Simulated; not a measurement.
**GaC: one candidate structure**

Aim: relax GaC from this start, CuAu (L1_0) type (P4/mmm, No. 123), and see where it ends.

Method: DFT PBE, scalar-relativistic, plane waves, PAW.

3 further runs of the same task are left out: 3 set aside as unsound or not needed.

## (1) The structure to begin with

The structure is tetragonal, space group P4/mmm (No. 123). Conventional cell: a = 2.718 Å, b = 2.718 Å, c = 3.562 Å, α = 90.00°, β = 90.00°, γ = 90.00°. Ga (site symmetry 4/mmm) is surrounded by 8 C at 2.62 Å and 4 Ga at 2.72 Å. Around C (site symmetry 4/mmm) lie 8 Ga at 2.62 Å.

Structure file:

```
CELL_PARAMETERS angstrom
2.71794 0.00000 0.00000
0.00000 2.71794 0.00000
0.00000 0.00000 3.56245
ATOMIC_POSITIONS crystal
Ga 0.50000 0.50000 0.50000
C 0.00000 0.00000 0.00000
```

## (2) Probe: one point at the start

input.yaml

```yaml
crystal:
  lattice:
    - [2.7179440539, 0.0, 0.0]
    - [0.0, 2.7179440539, 0.0]
    - [0.0, 0.0, 3.5624480992]
  atoms:
    - { symbol: Ga, position: [0.5, 0.5, 0.5] }
    - { symbol: C, position: [0.0, 0.0, 0.0] }
basis:
  ecutwfc: 420
kpoints:
  mp_grid: { grid: [6, 6, 6] }
hamiltonian:
  xc: pbe
scf:
  occupations: { method: gaussian, width: 0.1 }
  lower_state_search: "off"
output:
  forces: true
  stress: true
  eigenvalues: true
```

The run is started by

```console
$ dft run input.yaml --threads 1 --pin off --max-ram 2560MiB --backend cpu --events-out ev --progress --plain --runs-dir out
```

Standard output, shortened:

```text
Warning: RAYON_NUM_THREADS=1 ignored (pool sized by the plan → 1); use --threads N
[...]
Pseudopotentials: kind: paw
Pseudopotential: Ga, paw, valence charge 13, recommended cutoff 420 eV (normal), Ga.paw
Pseudopotential: C, paw, valence charge 4, recommended cutoff 420 eV (normal), C.paw
Functional definition: PBE
[...]
Crystal: 2 atoms, lattice volume = 26.317 Å³
Basis set: ecut = 420 eV, 535 PW (Γ), exchange–correlation on 40×40×48 points (8 copies of the dense FFT grid, shifted against one another)
Bands: 13, of which v1, the nominal top of the filled ones, is band 9 counted from 1 (8 counted from 0)
Symmetry: 16 space group operations
Space group: P4/mmm (ITA 123), of the structure as read, at distance tolerance 3.0e-5 Å
k-points: 40 of 216
[...]
SCF iter   1: F=—  HF=-4029.606004 eV  |F-HF|=—  |Δ(HF+E_count)|=         —  Δρ=1.54e-3  dr2=6.51e-4  ethr=1.77e-3  ⟨swp⟩=5.0  Hψ=2553  notcnv=0
[...]
SCF iter   6: F=-4029.605878 eV  HF=-4029.605878 eV  |F-HF|=8.41e-11  |Δ(HF+E_count)|=   3.56e-8  Δρ=1.65e-6  dr2=6.24e-10  ethr=8.60e-11  ⟨swp⟩=2.4  Hψ=1779  notcnv=0
[...]
SCF converged after 6 iterations
Free energy (F): -4029.605878 eV
[...]
E sigma→0 (E₀):  -4029.603312 eV
Entropy (-TS):   -0.005131 eV (-2.566 meV/atom)
Fermi energy:    9.386540 eV
[...]
--- Forces (eV/Å), atoms counted from 1 ---
  atom   1  Ga     0.00000000     0.00000000     0.00000000
  atom   2  C     -0.00000000    -0.00000000     0.00000000
[...]
--- Stress (GPa, compression-positive) ---
       -4.391997       0.000000       0.000000
        0.000000      -4.391997       0.000000
        0.000000       0.000000     -22.508591
  P = ⅓ Tr σ = -10.4309 GPa (-104.309 kbar)
--- Band table (eV; the first three rows and the last of 40) ---
  k-point 0: bands = ["-5.8650", "-5.6709", "-5.3970", "-5.3970", "-5.3567", "-4.1090", "6.3184", "6.5148", "10.9122", "10.9122", "18.6432", "19.2958", "20.2777"]
[...]
```

Wall time 1.2 s (1 thread of Intel Xeon Platinum 8488C (Sapphire Rapids), shared host); peak memory 0.32 GiB.

From the probe: pressure -10.4 GPa, largest force 0.00 eV/Å, gap on this mesh none (metal). Stress or forces are large, so a loose relaxation on a coarse mesh comes first.

## (3) Rough relaxation on the coarse mesh

input.yaml, as its differences from that of step 2:

```diff
@@ -21 +21,6 @@
   eigenvalues: true
+relax:
+  adjacent_minimum: "off"
+  f_tol: 0.04
+  max_steps: 70
+  cell: { stress_tol: 0.4 }
```

The run is started by

```console
$ dft run input.yaml --threads 1 --pin off --max-ram 2560MiB --backend cpu --events-out ev --progress --plain --runs-dir out
```

Standard output:

```text
Warning: RAYON_NUM_THREADS=1 ignored (pool sized by the plan → 1); use --threads N
Engine: dft, x86_64-unknown-linux-gnu
[... 4 set-up lines as earlier in the session ...]
  parameter kappa = 0.804
  parameter beta = 0.06672455060314922
  exchange = pbe_x(kappa = kappa, mu = beta*pi^2/3)
  correlation = pbe_c(beta = beta)
Crystal: 2 atoms, lattice volume = 26.317 Å³
Basis set: ecut = 420 eV, 535 PW (Γ), exchange–correlation on 40×40×48 points (8 copies of the dense FFT grid, shifted against one another)
Bands: 13, of which v1, the nominal top of the filled ones, is band 9 counted from 1 (8 counted from 0)
[... 2 set-up lines as earlier in the session ...]
k-points: 40 of 216
Non-local potential: Ga, projectors of the file, l = 0: 2, l = 1: 2, l = 2: 3, l = 3: 1
Non-local potential: C, projectors of the file, l = 0: 2, l = 1: 2, l = 2: 1
PAW form: soft (Blöchl's): semilocal exchange-correlation on the pseudo side does not see the compensation charge
PAW one-centre angular grid: Ga, 590 points (default); XC on 64 Gauss nodes
PAW one-centre angular grid: C, 110 points (default); XC on 64 Gauss nodes
Initial density: superposition of atomic densities (neutral atoms: chi_scale 0, normalization atom), corrected by the library's trained network
Initial wavefunctions: pseudopotential atomic-orbital guess
Functional: x = pbe(κ = 0.804, μ = 0.2195149727645171), c = pbe(β = 0.06672455060314922)
SCF iter   1: F=—  HF=-4029.606004 eV  |F-HF|=—  |Δ(HF+E_count)|=         —  Δρ=1.54e-3  dr2=6.51e-4  ethr=1.77e-3  ⟨swp⟩=5.0  Hψ=2553  notcnv=0
preconditioner: auto → none  [metal: Δε(μ)=0.022 eV  Ē_g=16.194 eV  σ=0.100 eV  W_gap=0.12  n_scr=6 (ndim 8)  ℏωp=29.8 eV  f_vac=0.000  D(μ)=1.00/eV (n_scr^D=6)  sad-step TF]
SCF iter   2: F=—  HF=-4029.605878 eV  |F-HF|=—  |Δ(HF+E_count)|=   1.26e-4  Δρ=9.61e-4  dr2=3.51e-4  ethr=3.83e-6  ⟨swp⟩=2.5  Hψ=1158  notcnv=0
SCF iter   3: F=—  HF=-4029.605904 eV  |F-HF|=—  |Δ(HF+E_count)|=   2.62e-5  Δρ=5.64e-4  dr2=3.96e-5  ethr=2.07e-6  ⟨swp⟩=2.0  Hψ=843  notcnv=0
SCF iter   4: F=—  HF=-4029.605879 eV  |F-HF|=—  |Δ(HF+E_count)|=   2.49e-5  Δρ=1.47e-4  dr2=2.65e-6  ethr=2.33e-7  ⟨swp⟩=2.0  Hψ=749  notcnv=0
iter 5 did not close the SCF: its close was put off for the readings that it lacked (scf_convergence_deferred on its scf_iter line)
SCF iter   5: F=-4029.605878 eV  HF=-4029.605878 eV  |F-HF|=2.24e-8  |Δ(HF+E_count)|=   1.33e-6  Δρ=1.13e-5  dr2=1.45e-8  ethr=1.56e-8  ⟨swp⟩=2.0  Hψ=816  notcnv=0
SCF iter   6: F=-4029.605878 eV  HF=-4029.605878 eV  |F-HF|=9.00e-11  |Δ(HF+E_count)|=   3.48e-8  Δρ=1.65e-6  dr2=6.22e-10  ethr=8.55e-11  ⟨swp⟩=2.4  Hψ=1779  notcnv=0
SCF 1 converged in 6 iterations: F = -4029.605878 eV  dr2 = 6.22e-10
relax step   1: F+E_penalty+E_count = -4029.60587777 eV  Δ(F+E_penalty+E_count) = +0.000e0 eV  max|allowed force component| = 1.299e-29 eV/Å  Δτ_max = 0.0000 Å  P = -10.431 GPa  Ω = 26.317 Å³  (6 SCF iters, dr2 threshold 1.00e-7 eV, accepted)
Crystal: 2 atoms, lattice volume = 24.816 Å³
Basis set: ecut = 420 eV, 495 PW (Γ), exchange–correlation on 40×40×48 points (8 copies of the dense FFT grid, shifted against one another)
Initial density: handed on by an earlier stage of this run
Initial wavefunctions: those handed on with the density
iter 1 solved again at ethr=1.34e-4 eV; its pass at ethr=3.10e-3 eV (dr2=2.28e-2 eV) is discarded
SCF iter   1: F=—  HF=-4029.799539 eV  |F-HF|=—  |Δ(HF+E_count)|=         —  Δρ=7.80e-3  dr2=2.29e-2  ethr=1.34e-4  ⟨swp⟩=1.9  Hψ=3725  notcnv=0
preconditioner: auto → none  [metal: Δε(μ)=0.041 eV  Ē_g=16.509 eV  σ=0.100 eV  W_gap=0.23  n_scr=6 (ndim 8)  ℏωp=30.7 eV  f_vac=0.000  D(μ)=1.15/eV (n_scr^D=6)]
SCF iter   2: F=—  HF=-4029.794075 eV  |F-HF|=—  |Δ(HF+E_count)|=   5.46e-3  Δρ=3.27e-3  dr2=3.09e-3  ethr=1.34e-4  ⟨swp⟩=1.3  Hψ=543  notcnv=0
SCF iter   3: F=—  HF=-4029.793363 eV  |F-HF|=—  |Δ(HF+E_count)|=   7.12e-4  Δρ=4.91e-4  dr2=4.44e-5  ethr=1.82e-5  ⟨swp⟩=2.5  Hψ=854  notcnv=0
SCF iter   4: F=—  HF=-4029.793292 eV  |F-HF|=—  |Δ(HF+E_count)|=   7.14e-5  Δρ=3.03e-4  dr2=7.01e-6  ethr=2.61e-7  ⟨swp⟩=2.2  Hψ=905  notcnv=0
SCF iter   5: F=—  HF=-4029.793297 eV  |F-HF|=—  |Δ(HF+E_count)|=   4.79e-6  Δρ=3.54e-5  dr2=1.83e-7  ethr=4.12e-8  ⟨swp⟩=2.5  Hψ=713  notcnv=0
SCF iter   6: F=-4029.793297 eV  HF=-4029.793297 eV  |F-HF|=1.58e-8  |Δ(HF+E_count)|=   1.53e-7  Δρ=5.30e-6  dr2=3.12e-9  ethr=1.08e-9  ⟨swp⟩=5.2  Hψ=2443  notcnv=0
SCF 2 converged in 6 iterations: F = -4029.793297 eV  dr2 = 3.12e-9
relax step   2: F+E_penalty+E_count = -4029.79329658 eV  Δ(F+E_penalty+E_count) = -1.874e-1 eV  max|allowed force component| = 1.131e-28 eV/Å  Δτ_max = 0.0000 Å  P = -7.620 GPa  Ω = 24.816 Å³  energy of the carried Pulay correction = +2.318e-3 eV  (6 SCF iters, dr2 threshold 2.00e-7 eV, accepted)
Crystal: 2 atoms, lattice volume = 23.651 Å³
Basis set: ecut = 420 eV, 471 PW (Γ), exchange–correlation on 40×40×48 points (8 copies of the dense FFT grid, shifted against one another)
iter 1 solved again at ethr=1.91e-4 eV; its pass at ethr=3.10e-3 eV (dr2=3.25e-2 eV) is discarded
SCF iter   1: F=—  HF=-4029.955629 eV  |F-HF|=—  |Δ(HF+E_count)|=         —  Δρ=9.98e-3  dr2=3.25e-2  ethr=1.91e-4  ⟨swp⟩=1.6  Hψ=4292  notcnv=0
preconditioner: auto → none  [insulator: Δε(μ)=0.111 eV  Ē_g=16.847 eV  σ=0.100 eV  W_gap=0.55  n_scr=6 (ndim 8)  ℏωp=31.5 eV  f_vac=0.000  D(μ)=1.33/eV (n_scr^D=14)  ε∞_Penn≈4.5]
SCF iter   2: F=—  HF=-4029.949105 eV  |F-HF|=—  |Δ(HF+E_count)|=   6.52e-3  Δρ=4.02e-3  dr2=4.46e-3  ethr=1.91e-4  ⟨swp⟩=1.4  Hψ=538  notcnv=0
SCF iter   3: F=—  HF=-4029.948203 eV  |F-HF|=—  |Δ(HF+E_count)|=   9.02e-4  Δρ=5.98e-4  dr2=3.36e-5  ethr=2.62e-5  ⟨swp⟩=2.1  Hψ=687  notcnv=0
SCF iter   4: F=—  HF=-4029.948171 eV  |F-HF|=—  |Δ(HF+E_count)|=   3.19e-5  Δρ=2.12e-4  dr2=9.16e-6  ethr=1.97e-7  ⟨swp⟩=3.0  Hψ=1080  notcnv=0
SCF iter   5: F=—  HF=-4029.948166 eV  |F-HF|=—  |Δ(HF+E_count)|=   5.33e-6  Δρ=8.28e-5  dr2=1.37e-6  ethr=5.39e-8  ⟨swp⟩=2.5  Hψ=849  notcnv=0
SCF iter   6: F=—  HF=-4029.948165 eV  |F-HF|=—  |Δ(HF+E_count)|=   7.77e-7  Δρ=1.89e-5  dr2=8.62e-8  ethr=1.18e-9  ⟨swp⟩=5.2  Hψ=3128  notcnv=0
SCF iter   7: F=-4029.948165 eV  HF=-4029.948165 eV  |F-HF|=1.51e-8  |Δ(HF+E_count)|=   9.75e-8  Δρ=2.99e-6  dr2=2.53e-9  ethr=5.07e-10  ⟨swp⟩=5.6  Hψ=2354  notcnv=0
SCF 3 converged in 7 iterations: F = -4029.948165 eV  dr2 = 2.53e-9
relax step   3: F+E_penalty+E_count = -4029.94816469 eV  Δ(F+E_penalty+E_count) = -1.549e-1 eV  max|allowed force component| = 8.184e-30 eV/Å  Δτ_max = 0.0000 Å  P = -5.073 GPa  Ω = 23.651 Å³  energy of the carried Pulay correction = +4.233e-3 eV  (7 SCF iters, dr2 threshold 2.00e-7 eV, accepted)
[... 11 lines left out ...]
relax step   4: F+E_penalty+E_count = -4030.06271101 eV  Δ(F+E_penalty+E_count) = -1.145e-1 eV  max|allowed force component| = 3.303e-30 eV/Å  Δτ_max = 0.0000 Å  P = -2.879 GPa  Ω = 22.826 Å³  energy of the carried Pulay correction = +5.683e-3 eV  (6 SCF iters, dr2 threshold 2.00e-7 eV, accepted)
[... 12 lines left out ...]
relax step   5: F+E_penalty+E_count = -4030.08935610 eV  Δ(F+E_penalty+E_count) = -2.665e-2 eV  max|allowed force component| = 3.242e-29 eV/Å  Δτ_max = 0.0000 Å  P = +1.469 GPa  Ω = 22.089 Å³  energy of the carried Pulay correction = +6.990e-3 eV  (6 SCF iters, dr2 threshold 2.00e-7 eV, accepted)
[... 10 lines left out ...]
relax step   6: F+E_penalty+E_count = -4030.09024110 eV  Δ(F+E_penalty+E_count) = -8.850e-4 eV  max|allowed force component| = 1.479e-31 eV/Å  Δτ_max = 0.0000 Å  P = +0.326 GPa  Ω = 22.284 Å³  energy of the carried Pulay correction = +6.668e-3 eV  (6 SCF iters, dr2 threshold 2.00e-7 eV, accepted)
[... 13 lines left out ...]
relax step   7: F+E_penalty+E_count = -4030.09020713 eV  Δ(F+E_penalty+E_count) = +3.397e-5 eV  max|allowed force component| = 1.479e-31 eV/Å  Δτ_max = 0.0000 Å  P = -0.034 GPa  Ω = 22.343 Å³  energy of the carried Pulay correction = +6.561e-3 eV  (6 SCF iters, dr2 threshold 2.00e-7 eV, accepted)
[... 14 lines left out ...]
relax step   8: F+E_penalty+E_count = -4030.09029288 eV  Δ(F+E_penalty+E_count) = -8.575e-5 eV  max|allowed force component| = 9.959e-29 eV/Å  Δτ_max = 0.0000 Å  P = +0.022 GPa  Ω = 22.335 Å³  energy of the carried Pulay correction = +6.579e-3 eV  (6 SCF iters, dr2 threshold 2.00e-7 eV, accepted)
Basis set: ecut = 420 eV, 453 PW (Γ), exchange–correlation on 40×40×40 points (8 copies of the dense FFT grid, shifted against one another)
Initial wavefunctions: pseudopotential atomic-orbital guess (no wavefunctions were taken with the density)
iter 1 solved again at ethr=2.07e-8 eV; its pass at ethr=3.10e-3 eV (dr2=3.52e-6 eV) is discarded
SCF iter   1: F=—  HF=-4030.088157 eV  |F-HF|=—  |Δ(HF+E_count)|=         —  Δρ=5.25e-4  dr2=6.76e-6  ethr=2.07e-8  ⟨swp⟩=3.0  Hψ=3911  notcnv=0
preconditioner: auto → none  [insulator: Δε(μ)=0.110 eV  Ē_g=17.306 eV  σ=0.100 eV  W_gap=0.51  n_scr=6 (ndim 8)  ℏωp=32.4 eV  f_vac=0.000  D(μ)=0.99/eV (n_scr^D=6)  ε∞_Penn≈4.5]
SCF iter   2: F=—  HF=-4030.088243 eV  |F-HF|=—  |Δ(HF+E_count)|=   8.66e-5  Δρ=3.01e-4  dr2=3.69e-6  ethr=2.07e-8  ⟨swp⟩=2.0  Hψ=839  notcnv=0
SCF iter   3: F=—  HF=-4030.088272 eV  |F-HF|=—  |Δ(HF+E_count)|=   2.84e-5  Δρ=5.89e-5  dr2=2.49e-7  ethr=2.07e-8  ⟨swp⟩=2.0  Hψ=838  notcnv=0
SCF iter   4: F=—  HF=-4030.088273 eV  |F-HF|=—  |Δ(HF+E_count)|=   1.33e-6  Δρ=1.02e-5  dr2=7.41e-9  ethr=1.47e-9  ⟨swp⟩=2.0  Hψ=859  notcnv=0
iter 5 did not close the SCF: its close was put off for the readings that it lacked (scf_convergence_deferred on its scf_iter line)
SCF iter   5: F=-4030.088273 eV  HF=-4030.088273 eV  |F-HF|=8.14e-11  |Δ(HF+E_count)|=   1.84e-8  Δρ=5.26e-7  dr2=1.05e-11  ethr=4.36e-11  ⟨swp⟩=2.8  Hψ=839  notcnv=0
SCF iter   6: F=-4030.088273 eV  HF=-4030.088273 eV  |F-HF|=4.09e-12  |Δ(HF+E_count)|=  7.96e-11  Δρ=1.04e-7  dr2=3.57e-13  ethr=1.00e-12  ⟨swp⟩=2.0  Hψ=1476  notcnv=0
SCF 9 converged in 6 iterations: F = -4030.088273 eV  dr2 = 3.57e-13
relax step   9: F+E_penalty+E_count = -4030.08827321 eV  Δ(F+E_penalty+E_count) = +2.020e-3 eV  max|allowed force component| = 9.723e-29 eV/Å  Δτ_max = 0.0000 Å  P = -0.111 GPa  Ω = 22.335 Å³  stress off target by 2.34e-1 GPa  SCF on the basis re-selected at this cell (its energy is not comparable with the rows above)  (6 SCF iters)
basis re-selected at this cell: Δ(F+E_penalty+E_count) = +2.020e-3 eV, ΔP = -0.134 GPa vs the last step (what re-selecting the basis moved, of the pressure what is left beyond the Pulay correction that the steps carried, after the strain that the cell walked since its last selection, with what the two solves' SCF thresholds leave and, on support functions, any second-order correction that the steps lacked; it is no measure of the basis error at this ecutwfc). The dense FFT grid was sized anew with the basis: this SCF ran on 20×20×20 points, the steps before it on 20×20×24, so part of this shift can come from that change (see relax.cell in the input reference). This SCF's stress stands 2.34e-1 GPa from its target on what of the cell is left free (relax.cell.stress_tol is 4.00e-1 GPa) and its largest allowed force component is 9.72e-29 eV/Å (relax.f_tol is 4.00e-2 eV/Å): within both
SCF converged after 6 iterations
Free energy (F): -4030.088273 eV
Harris-Foulkes:  -4030.088273 eV  (|F-HF|=4.09e-12)
Internal energy: -4030.083310 eV  (E = F + TS)
E sigma→0 (E₀):  -4030.085792 eV
Entropy (-TS):   -0.004963 eV (-2.481 meV/atom)
Fermi energy:    11.753088 eV
--- Per-component energies (eV) ---
  E_band       = 10.626582
  E_kinetic    = 195.847753
  E_local      = -1739.122215  (includes V_loc(G=0)·N_el)
  E_nonlocal   = 454.708588
  E_hartree    = 816.892257
  E_xc         = -115.219426
  E_vxc        = -115.080945  (∫ρ·V_xc dr)
  E_paw        = -2088.603538  (= ΣΔE_a)
  E_vpaw       = -419.511080  (= ΣTr[D̂ρ^β])
  E_aug_tail   = -0.000039  (compensation charges beyond the density's cutoff)
  E_ewald      = -1554.586691
  E_smearing   = -0.004963  (= −TS)
  E_closure    = 0.000000  (closes the sum)
  Σ components = -4030.088273   (vs F -4030.088273, Δ=0.00e0)
--- Forces (eV/Å), atoms counted from 1 ---
  atom   1  Ga    -0.00000000     0.00000000    -0.00000000
  atom   2  C      0.00000000     0.00000000     0.00000000
  max |Σ_I F_I| component: 1.72e-28 eV/Å
--- Stress (GPa, compression-positive) ---
       -0.049962       0.000000       0.000000
        0.000000      -0.049962       0.000000
        0.000000       0.000000      -0.234212
  P = ⅓ Tr σ = -0.1114 GPa (-1.114 kbar)
--- Band table (eV; the first three rows and the last of 40) ---
  k-point 0: bands = ["-3.4337", "-3.3716", "-3.1726", "-2.9926", "-2.9926", "-2.9718", "10.7128", "11.8384", "11.8384", "12.4426", "20.2394", "21.0331", "24.6838"]
  k-point 1: bands = ["-3.4264", "-3.3311", "-3.0208", "-3.0208", "-2.9696", "-2.7282", "7.8593", "12.1531", "12.1531", "14.3235", "20.6918", "21.4546", "24.4546"]
  k-point 2: bands = ["-3.4118", "-3.2533", "-3.0762", "-3.0762", "-2.9653", "-1.4544", "4.4188", "12.8909", "12.8909", "15.9785", "19.5550", "22.5240", "22.5240"]
  k-point 39: bands = ["-3.3877", "-3.3424", "-3.3424", "-2.8779", "-2.8360", "4.4527", "9.4018", "9.4018", "9.7230", "12.5807", "12.5807", "13.0947", "13.7248"]
--- Relaxed structure (8 steps of the walk, 8 accepted, 1 SCFs on fresh bases) ---
  F+E_penalty+E_count = -4030.08827321 eV   max|allowed force component| = 9.723e-29 eV/Å   (the final SCF, on the basis selected at the relaxed cell)
  cell:  # Å, volume = 22.3346 Å³
    - [2.7669586703517033, -4.1796003347823315e-34, 0.0]
    - [9.899053424484469e-34, 2.7669586703517033, 0.0]
    - [0.0, 0.0, 2.917244843686455]
  atoms:
    - { symbol: Ga, position: [0.49999999999999994, 0.49999999999999994, 0.5000000000000001] }
    - { symbol: C, position: [-1.328621404309056e-35, -3.87514576256808e-36, 0.0] }
```

Wall time 12 s (1 thread of Intel Xeon Platinum 8488C (Sapphire Rapids), shared host); peak memory 0.33 GiB.

Relaxation path:

| step | energy from step 1 (eV/cell) | largest force component (eV/Å) | pressure (GPa) | volume (Å³) |
| --- | --- | --- | --- | --- |
| 1 | 0.0000 | 0.0000 | -10.43 | 26.32 |
| 2 | -0.1874 | 0.0000 | -7.62 | 24.82 |
| 3 | -0.3423 | 0.0000 | -5.07 | 23.65 |
| 4 | -0.4568 | 0.0000 | -2.88 | 22.83 |
| 5 | -0.4835 | 0.0000 | 1.47 | 22.09 |
| 6 | -0.4844 | 0.0000 | 0.33 | 22.28 |
| 7 | -0.4843 | 0.0000 | -0.03 | 22.34 |
| 8 | -0.4844 | 0.0000 | 0.02 | 22.33 |
| 9 | -0.4824 | 0.0000 | -0.11 | 22.33 |

Step 1 is the start. Step 9 repeats the geometry before it on a plane-wave basis chosen anew for that cell, so its energy need not be comparable with the rows above.

|  | before | after | change |
| --- | --- | --- | --- |
| a (Å) | 2.718 | 2.767 | +1.8 % |
| b (Å) | 2.718 | 2.767 | +1.8 % |
| c (Å) | 3.562 | 2.917 | -18.1 % |
| volume (Å³/atom) | 13.16 | 11.17 | -15.1 % |
| shortest distance (Å) | 2.620 | 2.440 | -6.9 % |
| space group (0.01 Å) | P4/mmm | P4/mmm | same |

The run keeps the 16 symmetry operations of the start, so it could not have lowered the symmetry.

## (4) The relaxation

input.yaml

```yaml
crystal:
  lattice:
    - [2.7669586704, 0.0, 0.0]
    - [0.0, 2.7669586704, 0.0]
    - [0.0, 0.0, 2.9172448437]
  atoms:
    - { symbol: Ga, position: [0.5, 0.5, 0.5] }
    - { symbol: C, position: [0.0, 0.0, 0.0] }
basis:
  ecutwfc: 420
kpoints:
  mp_grid: { grid: [20, 20, 18] }
hamiltonian:
  xc: pbe
scf:
  occupations: { method: gaussian, width: 0.1 }
output:
  forces: true
  stress: true
  eigenvalues: true
relax:
  adjacent_minimum: "off"
  f_tol: 0.01
  max_steps: 80
  cell: { stress_tol: 0.05 }
```

The run is started by

```console
$ dft run input.yaml --threads 1 --pin off --max-ram 2560MiB --backend cpu --events-out ev --progress --plain --runs-dir out
```

Standard output, shortened:

```text
Warning: RAYON_NUM_THREADS=1 ignored (pool sized by the plan → 1); use --threads N
[...]
[... 4 set-up lines as earlier in the session ...]
[...]
Crystal: 2 atoms, lattice volume = 22.335 Å³
Basis set: ecut = 420 eV, 453 PW (Γ), exchange–correlation on 40×40×40 points (8 copies of the dense FFT grid, shifted against one another)
Bands: 13, of which v1, the nominal top of the filled ones, is band 9 counted from 1 (8 counted from 0)
[... 1 set-up line as earlier in the session ...]
Space group: P4/mmm (ITA 123), of the structure as read, at distance tolerance 2.8e-5 Å
k-points: 660 of 7200
[...]
SCF iter   1: F=—  HF=-4030.089152 eV  |F-HF|=—  |Δ(HF+E_count)|=         —  Δρ=5.98e-3  dr2=9.76e-3  ethr=1.77e-3  ⟨swp⟩=5.0  Hψ=42508  notcnv=0
[...]
  atom   1  Ga     0.00000000    -0.00000000     0.00000000
  atom   2  C     -0.00000000    -0.00000000     0.00000000
[...]
--- Stress (GPa, compression-positive) ---
       -0.035370       0.000000       0.000000
        0.000000      -0.035370       0.000000
        0.000000       0.000000      -0.042922
  P = ⅓ Tr σ = -0.0379 GPa (-0.379 kbar)
--- Band table (eV; the first three rows and the last of 660) ---
  k-point 0: bands = ["-3.3986", "-3.3455", "-3.1248", "-2.9572", "-2.9572", "-2.9440", "10.9946", "11.8607", "11.8607", "12.6496", "20.3676", "21.0013", "24.9504"]
[...]
--- Relaxed structure (3 steps of the walk, 3 accepted, 1 SCFs on fresh bases) ---
  F+E_penalty+E_count = -4030.08732346 eV   max|allowed force component| = 7.987e-30 eV/Å   (the final SCF, on the basis selected at the relaxed cell)
  cell:  # Å, volume = 22.2220 Å³
    - [2.77400051779719, 0.0, 0.0]
    - [0.0, 2.77400051779719, 0.0]
    - [0.0, 0.0, 2.8878233324537708]
  atoms:
    - { symbol: Ga, position: [0.5, 0.5, 0.5] }
    - { symbol: C, position: [1.0875715529462633e-35, 4.350286211785053e-36, 0.0] }
```

It took 36 s on 1 thread of Intel Xeon Platinum 8488C (Sapphire Rapids), shared host; peak memory 0.53 GiB.

Relaxation path:

| step | E - E(step 1) (eV/cell) | largest force component (eV/Å) | pressure (GPa) | volume (Å³) |
| --- | --- | --- | --- | --- |
| 1 | 0.0000 | 0.0000 | -0.61 | 22.33 |
| 2 | -0.0008 | 0.0000 | -0.12 | 22.24 |
| 3 | -0.0010 | 0.0000 | -0.03 | 22.22 |
| 4 | -0.0008 | 0.0000 | -0.04 | 22.22 |

Step 1 is the start. Step 4 repeats the geometry before it on a plane-wave basis chosen anew for that cell, so its energy need not be comparable with the rows above.

|  | before | after | change |
| --- | --- | --- | --- |
| a (Å) | 2.767 | 2.774 | +0.3 % |
| b (Å) | 2.767 | 2.774 | +0.3 % |
| c (Å) | 2.917 | 2.888 | -1.0 % |
| volume (Å³/atom) | 11.17 | 11.11 | -0.5 % |
| shortest distance (Å) | 2.440 | 2.436 | -0.2 % |
| space group (0.01 Å) | P4/mmm | P4/mmm | same |

The run keeps the 16 symmetry operations of the start, so it could not have lowered the symmetry.

[end of part 1 of 2]
